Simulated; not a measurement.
# Ga2F (doublet): inputs that go wrong

3 inputs are run for Ga2F (doublet) as typed; the log has to tell whether the result can be used and what must change.

Method: the settings change from run to run; program: unnamed code, Gaussian basis.

29 further runs of the same task are left out: 8 for a known fault of the program, 10 that didn't finish, 11 set aside as unsound or not needed.

## Step 1: The geometry

The geometry is a PBE0/def2-TZVP stationary point (not a proven minimum). No spin-orbit coupling is included. The filled d shell of Ga may be among the frozen orbitals whatever the setting's name suggests; the logs give the count.

3 atoms, charge 0, spin multiplicity 2.

Atoms are counted from 1 here; the program's logs count them from 0.

Bond lengths: F1–Ga2 2.024 Å, F1–Ga3 2.024 Å. Angles: Ga2–F1–Ga3 90.2°.

## Step 2: Attempt 1

The input, in.yaml:

```yaml
crystal:
  periodic: [false, false, false]
  atoms:
    - {symbol: F, position_ang: [0.000000, -1.257606, 0.000000]}
    - {symbol: Ga, position_ang: [0.000000, 0.171339, 1.432973]}
    - {symbol: Ga, position_ang: [0.000000, 0.171339, -1.432973]}
basis:
  gaussian: {orbitals: cc-pVDZ}
correlation: {method: fic_mrcisd_q, electrons: outside_noble_gas, active_space: {window: {electrons: 3, orbitals: 3}}}
scf: {omitted_lower_state_checks: [cluster_reference]}
magnetization: {spin_polarized: true, initial_magnetization: 1}
```

Run with:

```sh
$ dft run in.yaml --threads 1 --pin off --events-out ev --progress --plain --max-ram 2393MiB
```

The program printed:

```text
Error: invalid value for `correlation.active_space`: it starts from restricted Hartree–Fock orbitals; set hamiltonian.xc: hf without magnetization.spin_polarized
```

Wall time 0.03 s (1 thread of Arm Neoverse V2, shared host).

**Diagnosis.** The run was refused. An active space is asked on unrestricted orbitals. To mend it, drop spin_polarized: true.

## Step 3: Attempt 2

The input, in.yaml:

```yaml
crystal:
  periodic: [false, false, false]
  atoms:
    - {symbol: F, position_ang: [0.000000, -1.257606, 0.000000]}
    - {symbol: Ga, position_ang: [0.000000, 0.171339, 1.432973]}
    - {symbol: Ga, position_ang: [0.000000, 0.171339, -1.432973]}
basis:
  gaussian: {orbitals: cc-pVDZ}
magnetization: {spin_polarized: false, initial_magnetization: 2}
correlation: {method: sc_nevpt2, electrons: outside_noble_gas, active_space: {window: {electrons: 3, orbitals: 2}}}
scf: {lower_state_search: light}
output: {forces: true}
```

The command is unchanged.

The program printed:

```text
Error: a molecule whose nuclei and cores have a total charge of 71 cannot have a net charge of 0 together with 2 unpaired electrons
```

Run time: 0.03 s. Hardware: 1 thread of Arm Neoverse V2, shared host.

**Diagnosis.** The run was refused. The number of unpaired electrons doesn't fit the electron count. Fix: make charge and initial_magnetization agree.

## Step 4: Attempt 3

The input, in.yaml:

```yaml
crystal:
  periodic: [false, false, false]
  atoms:
    - {symbol: F, position_ang: [0.000000, -1.257606, 0.000000]}
    - {symbol: Ga, position_ang: [0.000000, 0.171339, 1.432973]}
    - {symbol: Ga, position_ang: [0.000000, 0.171339, -1.432973]}
basis:
  gaussian: {orbitals: cc-pVDZ}
magnetization: {spin_polarized: false, initial_magnetization: 1}
correlation: {active_space: {window: {electrons: 3, orbitals: 3}, states: [{multiplicity: 2, weights: [1, 1]}], root: 2}}
```

The command is unchanged.

The program printed:

```text
Error: the active space averages no state 2, counted from zero
```

Wall time 0.03 s (1 thread of Arm Neoverse V2, shared host).

**Diagnosis.** The run was refused. The root asked for lies beyond the states averaged. Cure: average more states or name a lower root.

## Step 5: How the runs ended

```tsv
attempt	level	ended	cause	time
1	MRCISD+Q(3,3)/cc-pVDZ	refused	an active space is asked on unrestricted orbitals	0.03 s
2	NEVPT2(3,2)/cc-pVDZ	refused	the number of unpaired electrons doesn't fit the electron count	0.03 s
3	CASSCF(3,3)/cc-pVDZ	refused	the root asked for lies beyond the states averaged	0.03 s
```

3 refused.
